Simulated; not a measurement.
**WS2 sheet: single point**

The task, for WS2 sheet: 3 runs in a chain (single point).

Computed with an electronic-structure code (DFT PBE, spin-orbit coupling, plane waves, PAW, unless a step's input says otherwise).

## (1) The structure to begin with

The structure is hexagonal, space group P-6m2 (No. 187). Conventional cell: a = 3.153 Å, b = 3.153 Å, c = 20.000 Å, α = 90.00°, β = 90.00°, γ = 120.00°. Around W (site symmetry -6m2) lie 6 S at 2.40 Å. S (site symmetry 3m) has 3 W at 2.40 Å as nearest neighbours.

Structure file:

```
CELL_PARAMETERS angstrom
3.15300 0.00000 0.00000
-1.57650 2.73058 0.00000
0.00000 0.00000 20.00000
ATOMIC_POSITIONS crystal
W 0.33333 0.66667 0.50000
S 0.66667 0.33333 0.57855
S 0.66667 0.33333 0.42145
```

## (2) Single point: WS2 sheet

File input.yaml:

```yaml
crystal:
  lattice:
    - [3.153, 0.0, 0.0]
    - [-1.5765, 2.7305780981, 0.0]
    - [0.0, 0.0, 20.0]
  atoms:
    - { symbol: W, position: [0.3333333333, 0.6666666667, 0.5] }
    - { symbol: S, position: [0.6666666667, 0.3333333333, 0.57855] }
    - { symbol: S, position: [0.6666666667, 0.3333333333, 0.42145] }
  periodic: [true, true, false]
scf:
  occupations: { method: fixed }
output:
  forces: false
  stress: false
  eigenvalues: true
  eigenstates:
    kpoints: [[0, 0, 0], [0.3333333333333, 0.3333333333333, 0]]
    e_range: [-3, 3]
  write_density: true
  write_potential: true
  elf: true
  volumetric_format: npy
kpoints:
  mp_grid: { grid: [12, 12, 1] }
magnetization:
  noncollinear: true
  spin_orbit: true
```

The run is started by

```sh
> dft run input.yaml --threads 4 --pin off --max-ram 12288MiB --backend cpu --events-out ev --progress --plain --runs-dir out
```

The program printed:

```text
Warning: crystal.periodic: the lattice vector that does not repeat stood 0.000° off the slab's normal, 20.000 Å along it as the deck builds it. The run solves the slab on a vector along the normal, 30.084 Å long, with every atom where it was (on the deck's vector they left 16.86 Å outside them, and the widest stretch free of ions among them is 1.57 Å). A fractional position that the run reports is one of the run's cell, which starts as this one, and not of the deck's: it goes into a deck with that cell's vectors. The slab on that cell runs as it stands in a deck that lists each atom with its symbol and moment, types crystal.periodic and leaves out crystal.checkpoint, crystal.saddle_side, crystal.structure_sha256, crystal.space_group, crystal.setting, crystal.reduce_to_primitive, crystal.supercell, crystal.defects and each atom's wyckoff. Where those keys changed the vectors of the plane, lay the indices of each lattice_plane and lattice_line anew on these rows. Along the normal they count this vector already. An outside_sphere can name other atoms there (type this run's as sites). In the order of the run's atom list the slab is: crystal.lattice: [[3.153, 0.0, 0.0], [-1.5765, 2.7305780981, 0.0], [0.0, -0.0, 30.084000000000003]]; position: [0.3333333333, 0.6666666666999999, 0.3324026060364313]; position: [0.6666666666999997, 0.3333333332999999, 0.3846230554447546]; position: [0.6666666666999997, 0.3333333332999999, 0.28018215662810797];
Warning: RAYON_NUM_THREADS=4 ignored (pool sized by the plan → 4); use --threads N
crystal.periodic: the lattice vector that does not repeat stood 0.000° off the slab's normal, 20.000 Å along it as the deck builds it. The run solves the slab on a vector along the normal, 30.084 Å long, with every atom where it was (on the deck's vector they left 16.86 Å outside them, and the widest stretch free of ions among them is 1.57 Å). A fractional position that the run reports is one of the run's cell, which starts as this one, and not of the deck's: it goes into a deck with that cell's vectors. The slab on that cell runs as it stands in a deck that lists each atom with its symbol and moment, types crystal.periodic and leaves out crystal.checkpoint, crystal.saddle_side, crystal.structure_sha256, crystal.space_group, crystal.setting, crystal.reduce_to_primitive, crystal.supercell, crystal.defects and each atom's wyckoff. Where those keys changed the vectors of the plane, lay the indices of each lattice_plane and lattice_line anew on these rows. Along the normal they count this vector already. An outside_sphere can name other atoms there (type this run's as sites). In the order of the run's atom list the slab is: crystal.lattice: [[3.153, 0.0, 0.0], [-1.5765, 2.7305780981, 0.0], [0.0, -0.0, 30.084000000000003]]; position: [0.3333333333, 0.6666666666999999, 0.3324026060364313]; position: [0.6666666666999997, 0.3333333332999999, 0.3846230554447546]; position: [0.6666666666999997, 0.3333333332999999, 0.28018215662810797];
Engine: dft, x86_64-unknown-linux-gnu
Pseudopotentials: kind: paw_fr
Pseudopotential: W, paw_fr, valence charge 14, recommended cutoff 420 eV (normal), W.paw#standard-fr
Pseudopotential: S, paw_fr, valence charge 6, recommended cutoff 420 eV (normal), S.paw#standard-fr
Functional definition: PBE
  parameter kappa = 0.804
  parameter beta = 0.06672455060314922
  exchange = pbe_x(kappa = kappa, mu = beta*pi^2/3)
  correlation = pbe_c(beta = beta)
non-collinear run that drives no moment, with spin-orbit: no starting moment large enough to seed its density (crystal.atoms[].spin), no starting occupations that ask for one, no magnetisation constraint and no magnetic field, so the semilocal B_xc is pinned to zero
Crystal: 3 atoms, lattice volume = 259.009 Å³
Basis set: ecut = 420 eV, 4985 PW (Γ)
Bands: 34, of which v1, the nominal top of the filled ones, is band 26 counted from 1 (25 counted from 0)
Symmetry: 12 space group operations + 12 with time reversal
Magnetic group: BNS 187.210 (UNI 1440), of the structure as read, at distance tolerance 6.4e-5 Å
k-points: 19 of 144 (time reversal used)
Projection manifold: j_resolved (fully-relativistic pseudo-atomic orbitals)
Non-local potential: W, projectors of the file, l = 0: 3, l = 1: 4, l = 2: 4, l = 3: 2
Non-local potential: S, projectors of the file, l = 0: 2, l = 1: 4, l = 2: 4
PAW form: soft (Blöchl's): semilocal exchange-correlation on the pseudo side does not see the compensation charge
PAW one-centre angular grid: W, 590 points (default); XC on 64 Gauss nodes
PAW one-centre angular grid: S, 110 points (default); XC on 64 Gauss nodes
Initial density: superposition of atomic densities (neutral atoms: chi_scale 0, normalization atom)
Initial wavefunctions: pseudopotential atomic-orbital guess
Functional: x = pbe(κ = 0.804, μ = 0.2195149727645171), c = pbe(β = 0.06672455060314922)
SCF iter   1: F=—  HF=-12216.426854 eV  |F-HF|=—  |Δ(HF+E_count)|=         —  Δρ=2.11e-2  dr2=1.30e0  dr2_m=0.00e0 (ungated)  ethr=3.10e-3  |M|=0.00e0 ∫|m|=0.00e0 μB  |m|>n=0.0e0 m-floor=0.0e0 τ_xc=0.0e0  β_m=0.30  ⟨swp⟩=7.9  Hψ=4199  notcnv=0  defer=67
preconditioner: auto → none  [insulator: Δε(μ)=1.688 eV  Ē_g=9.160 eV  n_scr=16 (ndim 8)  ℏωp=9.8 eV  f_vac=0.760  ε∞_Penn≈2.1]
SCF iter   2: F=—  HF=-12216.078607 eV  |F-HF|=—  |Δ(HF+E_count)|=   3.48e-1  Δρ=1.14e-2  dr2=2.66e-1  dr2_m=0.00e0 (ungated)  ethr=3.10e-3  |M|=0.00e0 ∫|m|=0.00e0 μB  |m|>n=0.0e0 m-floor=0.0e0 τ_xc=0.0e0  β_m=0.40  ⟨swp⟩=3.5  Hψ=1451  notcnv=0  defer=65
SCF iter   3: F=—  HF=-12216.044428 eV  |F-HF|=—  |Δ(HF+E_count)|=   3.42e-2  Δρ=5.82e-3  dr2=1.31e-1  dr2_m=0.00e0 (ungated)  ethr=1.02e-3  |M|=0.00e0 ∫|m|=0.00e0 μB  |m|>n=0.0e0 m-floor=0.0e0 τ_xc=0.0e0  β_m=0.37  ⟨swp⟩=4.5  Hψ=1496  notcnv=0  defer=76
SCF iter   4: F=—  HF=-12216.031383 eV  |F-HF|=—  |Δ(HF+E_count)|=   1.30e-2  Δρ=3.62e-3  dr2=3.34e-2  dr2_m=0.00e0 (ungated)  ethr=5.03e-4  |M|=0.00e0 ∫|m|=0.00e0 μB  |m|>n=0.0e0 m-floor=0.0e0 τ_xc=0.0e0  β_m=0.40  ⟨swp⟩=4.2  Hψ=1247  notcnv=0  defer=76
SCF iter   5: F=—  HF=-12216.028472 eV  |F-HF|=—  |Δ(HF+E_count)|=   2.91e-3  Δρ=1.32e-3  dr2=3.92e-3  dr2_m=0.00e0 (ungated)  ethr=1.28e-4  |M|=0.00e0 ∫|m|=0.00e0 μB  |m|>n=0.0e0 m-floor=0.0e0 τ_xc=0.0e0  β_m=0.50  ⟨swp⟩=2.6  Hψ=1060  notcnv=0  defer=76
SCF iter   6: F=—  HF=-12216.028472 eV  |F-HF|=—  |Δ(HF+E_count)|=   1.65e-7  Δρ=1.95e-4  dr2=3.89e-5  dr2_m=0.00e0 (ungated)  ethr=1.51e-5  |M|=0.00e0 ∫|m|=0.00e0 μB  |m|>n=0.0e0 m-floor=0.0e0 τ_xc=0.0e0  β_m=0.62  ⟨swp⟩=4.0  Hψ=1447  notcnv=0  defer=76
SCF iter   7: F=—  HF=-12216.028497 eV  |F-HF|=—  |Δ(HF+E_count)|=   2.49e-5  Δρ=6.43e-5  dr2=1.27e-5  dr2_m=0.00e0 (ungated)  ethr=1.50e-7  |M|=0.00e0 ∫|m|=0.00e0 μB  |m|>n=0.0e0 m-floor=0.0e0 τ_xc=0.0e0  β_m=0.66  ⟨swp⟩=3.3  Hψ=1444  notcnv=0  defer=76
SCF iter   8: F=—  HF=-12216.028497 eV  |F-HF|=—  |Δ(HF+E_count)|=   4.01e-7  Δρ=9.74e-6  dr2=2.06e-7  dr2_m=0.00e0 (ungated)  ethr=4.90e-8  |M|=0.00e0 ∫|m|=0.00e0 μB  |m|>n=0.0e0 m-floor=0.0e0 τ_xc=0.0e0  β_m=0.74  ⟨swp⟩=3.0  Hψ=1110  notcnv=0  defer=76
SCF iter   9: F=-12216.028497 eV  HF=-12216.028497 eV  |F-HF|=2.00e-8  |Δ(HF+E_count)|=   6.16e-8  Δρ=3.25e-6  dr2=2.57e-8  dr2_m=0.00e0 (ungated)  ethr=3.85e-10  |M|=0.00e0 ∫|m|=0.00e0 μB  |m|>n=0.0e0 m-floor=0.0e0 τ_xc=0.0e0  ⟨swp⟩=20.4  Hψ=5029  notcnv=0
SCF 1 converged in 9 iterations: F = -12216.028497 eV  dr2 = 2.57e-8
NSCF: frozen V_eff on 2 k-points
WARN: The output density's exchange-correlation potential varies sharply where the density is thin. Do not read a vacuum level from v_tot or v_xc, or from such a field of the output density. On a cell that repeats whose density bears no net charge and no dipole along the vacuum's axis use v_es (v_loc + v_h of the components); under efield.dipole_correction with no amplitude use v_es + v_field, which holds any external_charges[].barrier, or the levels of the report's work_function block, which leave it out; under a non-zero efield.amplitude the vacuum is tilted and has no level; on a cell that repeats and bears such a dipole with no correction it is tilted too, and efield.dipole_correction with no amplitude gives each side of its ramp a level where efield: is served; in a cell that repeats whose density bears a net charge (total_charge, or a fill off its count) it is curved and has none; of a slab under crystal.periodic whose density bears no net charge use v_es, which has a level on each side, short of where the two are joined; of another it falls or rises all the way out and has none; of a slab beside external_charges read slab_vacuum_level instead, which it has where they leave it neutral. The grid or the basis barely resolves most such structure, and the values can differ between equally converged runs; as a rule a tighter scf.convergence.dr2_threshold does not remove it. Where the density itself ripples (under the LDA too) a higher basis.ecutwfc lessens it. The files hold the spikes' plane waves up to the density's cutoff. Files: v_tot_of_output_density and the like, and their columns of v_z.tsv (output.write_potential); v_xc_of_output_density and the like, and their columns of v_comp_z.tsv (output.write_potential_components). Measured: with its Gaussian average of σ = 0.25 Å subtracted twice, the exchange-correlation potential is over 0.1 eV at 993 of the grid points where the equally averaged density (valence and model cores) is under 1e-3 e/Å³, and 0.495 eV at the most among them, at an averaged density of 5.7e-5 e/Å³. The input density's (outcome.potential() and, of a run that writes arrays, v_tot and v_xc) is over 0.1 eV, so measured, at 999 points of its own thin density, 0.495 eV at the most. See output.write_potential in the manual, Limitations
SCF converged after 9 iterations
Magnetization: |M| = 0.0000 μB,  M = (+0.0000, +0.0000, +0.0000) μB
Absolute magnetization: 0.0000 μB (∫|m|)
  site 0: m = (+0.0000, +0.0000, +0.0000) μB, |m| = 0.0000 μB  (R = 0.99 Å)
  site 1: m = (+0.0000, +0.0000, +0.0000) μB, |m| = 0.0000 μB  (R = 0.99 Å)
  site 2: m = (+0.0000, +0.0000, +0.0000) μB, |m| = 0.0000 μB  (R = 0.99 Å)
Free energy (F): -12216.028497 eV
Harris-Foulkes:  -12216.028497 eV  (|F-HF|=2.00e-8)
Internal energy: -12216.028497 eV  (E = F + TS)
E sigma→0 (E₀):  -12216.028497 eV
Fermi energy:    -5.470112 eV
--- Per-component energies (eV) ---
  E_band       = -625.314941
  E_kinetic    = 667.007453
  E_local      = -44816.477486  (includes V_loc(G=0)·N_el)
  E_nonlocal   = 52.449920
  E_hartree    = 22010.375112
  E_xc         = -462.129751
  E_vxc        = -415.269231  (∫ρ·V_xc dr)
  E_paw        = -9783.816941  (= ΣΔE_a)
  E_vpaw       = -133.786918  (= ΣTr[D̂ρ^β])
  E_aug_tail   = -0.000064  (compensation charges beyond the density's cutoff)
  E_ewald      = 20116.563260
  E_smearing   = -0.000000  (= −TS)
  E_closure    = 0.000000  (closes the sum)
  Σ components = -12216.028497   (vs F -12216.028497, Δ=0.00e0)
--- Band table (eV; the first three rows and the last of 19) ---
  k-point 0: bands = ["-79.4413", "-79.4413", "-50.8474", "-50.8474", "-41.1398", "-41.1398", "-40.9695", "-40.9695", "-20.5589", "-20.5589", "-18.8993", "-18.8993", "-12.1392", "-12.1392", "-8.6746", "-8.6746", "-8.4056", "-8.4056", "-7.8840", "-7.8840", "-7.3792", "-7.3792", "-7.1562", "-7.1562", "-5.7834", "-5.7834", "-2.8049", "-2.8049", "-2.7691", "-2.7691", "-2.4931", "-2.4931", "-2.4819", "-2.4819"]
  k-point 1: bands = ["-79.4400", "-79.4400", "-50.8521", "-50.8521", "-41.1427", "-41.1427", "-40.9894", "-40.9894", "-20.4405", "-20.4405", "-18.8554", "-18.8554", "-11.9982", "-11.9982", "-8.8802", "-8.8802", "-8.3999", "-8.3999", "-8.2518", "-8.2518", "-7.4650", "-7.4650", "-7.0859", "-7.0859", "-5.8370", "-5.8370", "-2.9806", "-2.9806", "-2.7881", "-2.7881", "-2.6508", "-2.6508", "-2.4182", "-2.4182"]
  k-point 2: bands = ["-79.4364", "-79.4364", "-50.8650", "-50.8650", "-41.1556", "-41.1556", "-41.0379", "-41.0379", "-20.1035", "-20.1035", "-18.7305", "-18.7305", "-11.6200", "-11.6200", "-9.5537", "-9.5537", "-8.9156", "-8.9156", "-8.1085", "-8.1085", "-7.8697", "-7.8697", "-7.1118", "-7.1118", "-6.0877", "-6.0877", "-3.3725", "-3.3725", "-2.8915", "-2.8915", "-2.7612", "-2.7612", "-1.9623", "-1.9623"]
  k-point 18: bands = ["-79.4194", "-79.4194", "-50.9319", "-50.9220", "-41.3264", "-41.2740", "-41.1867", "-41.1691", "-18.1271", "-17.9526", "-17.9368", "-17.9063", "-11.5835", "-11.5324", "-11.1287", "-11.0898", "-10.4533", "-10.1090", "-9.6802", "-9.5632", "-8.9861", "-8.9362", "-8.1544", "-8.0851", "-5.8902", "-5.4701", "-3.7975", "-3.7627", "-2.3877", "-2.3555", "-1.7168", "-1.3011", "-0.0949", "0.1835"]
```

Run time: 21 s. Hardware: 4 threads of Intel Xeon Platinum 8259CL at 2.50GHz (Skylake/Cascade Lake), shared host; peak memory 1.3 GiB.

Density in a lattice plane of the grid's cell (edges 3.15 and 30.08 Å, at 0.333 of the third edge), which holds S.

Ten even steps from ' ' (0.00 e/Å³) to '@' (1.12 e/Å³):
```
            
            
            
            
            
            
            
            
            
            
            
::  ::%%@@%%
--==--======
--::--%%@@%%
..  ..--++--
            
            
            
            
            
```
Columns run along the first of these edges and rows up along the second, over one cell in 6 and 20 even steps from the bottom left corner. Atoms in the plane (fractional): S at (0.67, 0.38), S at (0.67, 0.28).

ELF in the same plane.

Ten even steps from '0' (0.00) to '9' (0.95):
```
000000
000000
000000
000000
000000
000000
000000
000000
000000
000000
000454
716979
212555
515868
505999
000121
000000
000000
000000
000000
```
Columns run along the first of these edges and rows up along the second, over one cell in 6 and 20 even steps from the bottom left corner. Atoms in the plane (fractional): S at (0.67, 0.38), S at (0.67, 0.28).

Both are smooth fields of the valence electrons: close to the nuclei they are not physical.

The highest ELF values outside the cores: 0.96 beside S, off the lines to its neighbours, 0.9 Å from S; 0.87 on the S–W line, 0.8 Å from S; 0.54 between the atoms, 1.8 Å from W.

(Continued in part 2 of 2.)
